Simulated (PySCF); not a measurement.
# C₆H₉Br: runs on many settings, part 2 of 2

PySCF 2.14.0. Atoms count from 0.

## Step 5: J couplings: X3LYP/STO-3G in chloroform

Job settings and geometry (Å):

```
{"job": {"kind": "j", "xc": "X3LYP", "basis": "STO-3G", "solvent": "chloroform", "scf": {"aux": "def2-universal-jkfit"}}, "charge": 0, "multiplicity": 1}
C     -1.668790    -0.210469     0.800489
C     -0.732954    -0.000317    -0.368251
Br    -1.805767    -0.120676    -2.032403
C      0.173478     1.248540    -0.396976
C      1.384952     0.337357    -0.577515
C      1.477159    -0.581319     0.596455
C      0.500561    -0.882365    -0.501493
H     -2.146372    -1.186405     0.730432
H     -2.441755     0.556306     0.810916
H     -1.120300    -0.161489     1.739202
H     -0.011076     1.908540    -1.241063
H      0.169555     1.837558     0.521308
H      2.212419     0.547347    -1.233221
H      2.339992    -1.229361     0.638380
H      1.133779    -0.252918     1.566182
H      0.527518    -1.801384    -1.063852
```

With the program's defaults for keys left out, this is: X3LYP/STO-3G indirect spin-spin coupling, non-relativistic, IEF-PCM chloroform.

What it wrote:

```text
final grid: 128672 points
cycle   1  E = -2776.8878021625  dE = -2.335e+00  |g| = 3.170e-01  |ddm| = 5.093e+00
cycle   2  E = -2776.9148381060  dE = -2.704e-02  |g| = 3.347e-01  |ddm| = 1.311e+00
cycle   3  E = -2776.9521683047  dE = -3.733e-02  |g| = 4.050e-02  |ddm| = 5.372e-01
cycle   4  E = -2776.9527091030  dE = -5.408e-04  |g| = 6.608e-03  |ddm| = 6.671e-02
cycle   5  E = -2776.9527213308  dE = -1.223e-05  |g| = 2.266e-03  |ddm| = 1.189e-02
cycle   6  E = -2776.9527229853  dE = -1.655e-06  |g| = 2.675e-04  |ddm| = 3.412e-03
cycle   7  E = -2776.9527230043  dE = -1.896e-08  |g| = 1.070e-04  |ddm| = 4.950e-04
cycle   8  E = -2776.9527230078  dE = -3.522e-09  |g| = 1.029e-05  |ddm| = 1.485e-04
cycle   9  E = -2776.9527230078  dE = -2.865e-11  |g| = 3.929e-06  |ddm| = 1.896e-05
converged SCF energy = -2776.9527230078

Indirect spin-spin couplings (Hz)
  i      j    bonds     total        FC       PSO       DSO        SD
  0 C    1 C    1     27.272    28.033    -1.108     0.348         -
  0 C    3 C    2     -0.777    -0.777    -0.039     0.039         -
  0 C    4 C    3      1.846     1.877     0.012    -0.043         -
  0 C    5 C    3      0.977     0.990    -0.037     0.024         -
  0 C    6 C    2     -0.985    -1.014    -0.021     0.051         -
  0 C    7 H    1    106.704   105.823    -0.113     0.994         -
  0 C    8 H    1    107.082   106.210    -0.117     0.990         -
  0 C    9 H    1    104.491   103.658    -0.127     0.960         -
  0 C   10 H    3      0.701     0.887     0.037    -0.223         -
  0 C   11 H    3      1.241     1.069    -0.034     0.206         -
  0 C   12 H    4      0.600     0.911     0.078    -0.389         -
  0 C   15 H    3     -0.044     0.075     0.021    -0.140         -
  1 C    3 C    1     26.111    25.794    -0.054     0.371         -
  1 C    4 C    2     -5.113    -5.152    -0.101     0.140         -
  1 C    5 C    2     -1.366    -1.388    -0.051     0.072         -
  1 C    6 C    1     30.055    30.066    -0.413     0.402         -
  1 C    7 H    2     -4.781    -4.929    -0.152     0.300         -
  1 C    8 H    2     -4.787    -4.933    -0.148     0.294         -
  1 C    9 H    2     -3.403    -3.609    -0.047     0.253         -
  1 C   10 H    2     -4.921    -5.281     0.088     0.271         -
  1 C   11 H    2     -3.051    -3.329     0.078     0.200         -
  1 C   12 H    3      3.700     3.978     0.002    -0.281         -
  1 C   13 H    3      2.615     2.833     0.096    -0.314         -
  1 C   14 H    3      2.706     2.393    -0.004     0.317         -
  1 C   15 H    2     -1.853    -1.954    -0.006     0.107         -
  3 C    4 C    1     28.919    28.665    -0.037     0.291         -
  3 C    5 C    2     -1.150    -1.145    -0.035     0.031         -
  3 C    6 C    2     -4.675    -4.641    -0.132     0.098         -
  3 C    7 H    3      5.112     5.369     0.083    -0.340         -
  3 C    8 H    3      1.413     1.319    -0.019     0.113         -
  3 C    9 H    3      0.786     0.663    -0.020     0.144         -
  3 C   10 H    1    113.089   112.233    -0.389     1.245         -
  3 C   11 H    1    109.547   108.769    -0.403     1.180         -
  3 C   12 H    2     -1.241    -1.128     0.071    -0.184         -
  3 C   13 H    3      2.481     2.828     0.091    -0.438         -
  3 C   14 H    3      2.462     2.320    -0.054     0.196         -
  3 C   15 H    3      3.333     3.720     0.028    -0.414         -
  4 C    5 C    1     17.053    17.434    -0.640     0.259         -
  4 C    6 C    1     12.232    12.034    -0.103     0.301         -
  4 C    7 H    4     -0.560    -0.324     0.078    -0.314         -
  4 C    8 H    4     -0.363    -0.147     0.080    -0.295         -
  4 C    9 H    4     -0.297    -0.255     0.029    -0.072         -
  4 C   10 H    2     -4.550    -4.727     0.126     0.050         -
  4 C   11 H    2     -4.288    -4.403     0.142    -0.027         -
  4 C   12 H    1    139.939   139.275    -0.574     1.238         -
  4 C   13 H    2     -2.806    -2.599    -0.041    -0.166         -
  4 C   14 H    2     -3.254    -3.078     0.011    -0.187         -
  4 C   15 H    2     -3.042    -2.853     0.070    -0.259         -
  5 C    6 C    1     15.996    16.298    -0.578     0.276         -
  5 C    8 H    4     -0.234    -0.050     0.055    -0.238         -
  5 C   10 H    3      3.353     3.704     0.086    -0.438         -
  5 C   11 H    3      2.537     2.464    -0.013     0.086         -
  5 C   12 H    2     -2.265    -1.967    -0.001    -0.297         -
  5 C   13 H    1    125.426   124.677    -0.256     1.005         -
  5 C   14 H    1    129.026   128.257    -0.328     1.097         -
  5 C   15 H    2     -2.242    -2.020     0.001    -0.222         -
  6 C    7 H    3      1.515     1.361    -0.016     0.170         -
  6 C    8 H    3      5.591     5.821     0.088    -0.318         -
  6 C    9 H    3      0.870     0.722    -0.005     0.154         -
  6 C   10 H    3      1.069     1.287     0.002    -0.221         -
  6 C   11 H    3      3.556     3.782     0.043    -0.269         -
  6 C   12 H    2     -3.104    -2.916     0.073    -0.261         -
  6 C   13 H    2     -2.649    -2.529    -0.027    -0.093         -
  6 C   14 H    2     -3.096    -2.984     0.033    -0.144         -
  6 C   15 H    1    140.088   139.257    -0.590     1.420         -
  7 H    8 H    2    -13.191   -12.009     0.559    -1.741         -
  7 H    9 H    2    -13.703   -12.373     0.507    -1.837         -
  7 H   10 H    4     -1.109     0.222     0.355    -1.686         -
  7 H   11 H    4     -1.567    -0.581     0.315    -1.301         -
  7 H   12 H    5     -1.094     0.088     0.333    -1.515         -
  7 H   13 H    5     -0.456     0.161     0.173    -0.789         -
  7 H   15 H    4      0.301     0.006    -0.053     0.348         -
  8 H    9 H    2    -13.545   -12.199     0.516    -1.862         -
  8 H   10 H    4     -0.279    -0.188     0.045    -0.135         -
  8 H   11 H    4      0.525    -0.117    -0.158     0.800         -
  8 H   12 H    5     -1.089     0.052     0.319    -1.460         -
  8 H   13 H    5     -1.021     0.063     0.310    -1.394         -
  8 H   15 H    4     -1.212     0.061     0.335    -1.608         -
  9 H   10 H    4     -1.234    -0.294     0.296    -1.236         -
  9 H   11 H    4      0.920    -0.212    -0.333     1.464         -
  9 H   12 H    5     -1.033    -0.003     0.300    -1.329         -
  9 H   13 H    5     -0.465    -0.017     0.110    -0.558         -
  9 H   14 H    5      2.910     0.355    -0.604     3.159         -
  9 H   15 H    4     -0.835    -0.108     0.196    -0.924         -
 10 H   11 H    2    -12.644   -11.560     0.422    -1.505         -
 10 H   12 H    3      2.706     2.675    -0.018     0.050         -
 10 H   13 H    4     -0.353     1.023     0.421    -1.797         -
 10 H   14 H    4     -1.597    -0.444     0.333    -1.486         -
 10 H   15 H    4     -0.788     0.400     0.289    -1.476         -
 11 H   12 H    3     -0.203     1.086     0.317    -1.607         -
 11 H   13 H    4     -1.222    -0.083     0.284    -1.423         -
 11 H   14 H    4      1.318     0.039    -0.410     1.690         -
 11 H   15 H    4     -1.042     0.672     0.470    -2.184         -
 12 H   13 H    3      3.155     3.554    -0.048    -0.351         -
 12 H   14 H    3     -0.443     1.483     0.394    -2.320         -
 12 H   15 H    3      1.932     2.681     0.084    -0.833         -
 13 H   14 H    2     -8.162    -6.176     0.537    -2.523         -
 13 H   15 H    3      3.520     3.653    -0.076    -0.057         -
 14 H   15 H    3     -0.298     1.471     0.389    -2.158         -
```

Wall time 16 s (1 thread of Arm Neoverse N1, shared host); peak memory 0.85 GiB.

The basis is not made for couplings: without tight functions at the nuclei these values are rough.

A choice of the couplings up to four bonds, sorted by the number of bonds, with means over like pairs; isotopes 13C, 1H:

```tsv
pair	bonds	J (Hz)	Fermi contact (Hz)	dihedral (°)
C6–H15	1	140.1	139.3	–
C4–H12	1	139.9	139.3	–
C5–H14	1	129.0	128.3	–
C5–H13	1	125.4	124.7	–
C3–H10	1	113.1	112.2	–
C3–H11	1	109.5	108.8	–
C0–H7	1	106.1	105.2	–
C1–C6	1	30.1	30.1	–
C3–C4	1	28.9	28.7	–
H7–H8	2	-13.5	-12.2	–
H10–H11	2	-12.6	-11.6	–
H13–H14	2	-8.2	-6.2	–
C1–C4	2	-5.1	-5.2	–
C1–H10	2	-4.9	-5.3	–
C3–C6	2	-4.7	-4.6	–
C4–H10	2	-4.5	-4.7	–
C1–H7	2	-4.3	-4.5	–
C4–H11	2	-4.3	-4.4	–
C1–H12	3	3.7	4.0	–
C6–H11	3	3.6	3.8	–
H13–H15	3	3.5	3.7	14
C5–H10	3	3.4	3.7	-176
C3–H15	3	3.3	3.7	–
H12–H13	3	3.2	3.6	-15
C1–H14	3	2.7	2.4	31
H10–H12	3	2.7	2.7	24
C6–H7	3	2.7	2.6	–
H10–H14	4	-1.6	-0.4	–
H11–H14	4	1.3	0.0	–
H11–H13	4	-1.2	-0.1	–
H11–H15	4	-1.0	0.7	–
```

The spin-dipole term was not solved, so all couplings lack that part.

The response was solved for the nuclei of C, H alone, so couplings that need other nuclei can be missing.

Quadrupole couplings from the field gradients of the same density:

```tsv
atom	isotope	eQq/h (MHz)	η
Br2	79Br	473.7	0.01
```

Joined with the shifts from before (PBE0/pcSseg-1, scaled to CDCl3), the couplings predict the line list below for 500 MHz. Couplings to quadrupolar nuclei are left out.

¹H NMR δ 2.77 (ddd, J = 12.6, 2.7, 1.6 Hz, 1H), 2.11 (ddd, J = 3.5, 1.9, 1.0 Hz, 1H), 1.75 (tdq, J = 2.9, 1.9, 1.1 Hz, 1H), 1.72 (dq, J = 12.6, 1.2 Hz, 1H), 1.59 (t, J = 1.0 Hz, 3H), 0.88 (dtd, J = 8.2, 3.3, 1.2 Hz, 1H), 0.63 (d of sext, J = 8.2, 1.2 Hz, 1H).

## Step 6: Spin-spin couplings: KT3/IGLO-II

Settings changed since step 5:

```diff
@@ -1,2 +1,2 @@
-{"job": {"kind": "j", "xc": "X3LYP", "basis": "STO-3G", "solvent": "chloroform", "scf": {"aux": "def2-universal-jkfit"}}, "charge": 0, "multiplicity": 1}
+{"job": {"kind": "j", "xc": "KT3", "basis": "IGLO-II", "scf": {"max_cycle": 60}}, "charge": 0, "multiplicity": 1}
 C     -1.668790    -0.210469     0.800489
```

Level: KT3/IGLO-II.

What it wrote:

```text
KeyError: 'Element br (Z=35) not found in basis IGLO-II version 0'
```

Run time: 0.02 s. Hardware: 1 thread of Arm Neoverse N1, shared host.

Why it failed: The basis IGLO-II has no functions for an element of the molecule, so the input was refused before any integral. Cure: choose a basis that covers all elements.

## Step 7: Comparing the runs: electronic excitations

Excitations and ground-state properties, with basis size and wall time:

```tsv
run	lowest singlet (eV)	brightest (eV)	f	gap (eV)	α (Å³)	μ (D)	functions	time
PBE0/def2-SVPD	5.79	7.18	0.127	7.33	12.96	2.33	233	99 s
revPBE/def2-SVPD	5.34	6.31	0.074	5.12	13.38	2.27	233	81 s
```

## Step 8: Outcome

The summary covers parts 1 to 2.

```
                                                              quantity                                            value
                                ¹³C shifts against TMS (PBE0/pcSseg-1)           77.9, 45.5, 31.5, 30.8, 18.2, 11.8 ppm
¹H shifts against TMS (PBE0/pcSseg-1, means over atoms taken as alike)     2.83, 2.13, 1.74, 1.72, 1.57, 0.83, 0.55 ppm
                               ⁷⁹Br shifts against HBr (PBE0/pcSseg-1)                                          744 ppm
                                 surface potential, least and greatest                               -0.78 V and 0.91 V
                                       lowest singlet (PBE0/def2-SVPD)                      5.79 eV (214 nm), f = 0.000
                              brightest single state of those computed                      state 4, 7.18 eV, f = 0.127
                                                        lowest triplet                                          5.20 eV
                          largest coupling of the table (X3LYP/STO-3G)                         ¹J(C,H) C6–H15, 140.1 Hz
                                           range of the lowest singlet                                  5.34 to 5.79 eV
                                         property runs in this session  5, of which 1 failed and 1 gave unsound results
```

In words: Single values in the summary come from the first run of each kind that ended normally (PBE0/pcSseg-1; PBE0/def2-SVPD; X3LYP/STO-3G), which need not be the best level. A minimal basis gives no usable values, so read them as a test of settings alone. C1 stands next to heavy halogen, whose spin-orbit shielding this run leaves out, so the computed shift lies too far downfield, most of all for carbon beside Br or I. At PBE0/pcSseg-1: The widest tensor belongs to Br2: span 1746 ppm, with a paramagnetic part of -1245 ppm. The first singlet state (HOMO→LUMO 0.96) lies at 5.79 eV and is dark; of the 6 states computed, the strongest absorption comes from state 4 at 7.18 eV (the last state computed is bright too, and its partners may lie past the list). The lowest triplet lies 0.60 eV below the lowest singlet (triplets in Tamm-Dancoff, singlets in full TDDFT). In the run at X3LYP/STO-3G, the largest coupling of the table is C6–H15, 140.1 Hz, of which the Fermi-contact term gives 139.3 Hz. Couplings across rotatable bonds belong to this one conformer; where others are populated, the observed values are averages. The lowest singlet runs from 5.34 eV (revPBE/def2-SVPD) to 5.79 eV (PBE0/def2-SVPD), while the orbital gap spans 5.12 to 7.33 eV: the excitation energy moves far less from run to run than the orbital gap does. The lowest state need not be the same one in every run. Spin-orbit coupling is left out, which matters for shieldings and couplings at and beside the heavy atoms. Couplings from bases without tight functions are rough.
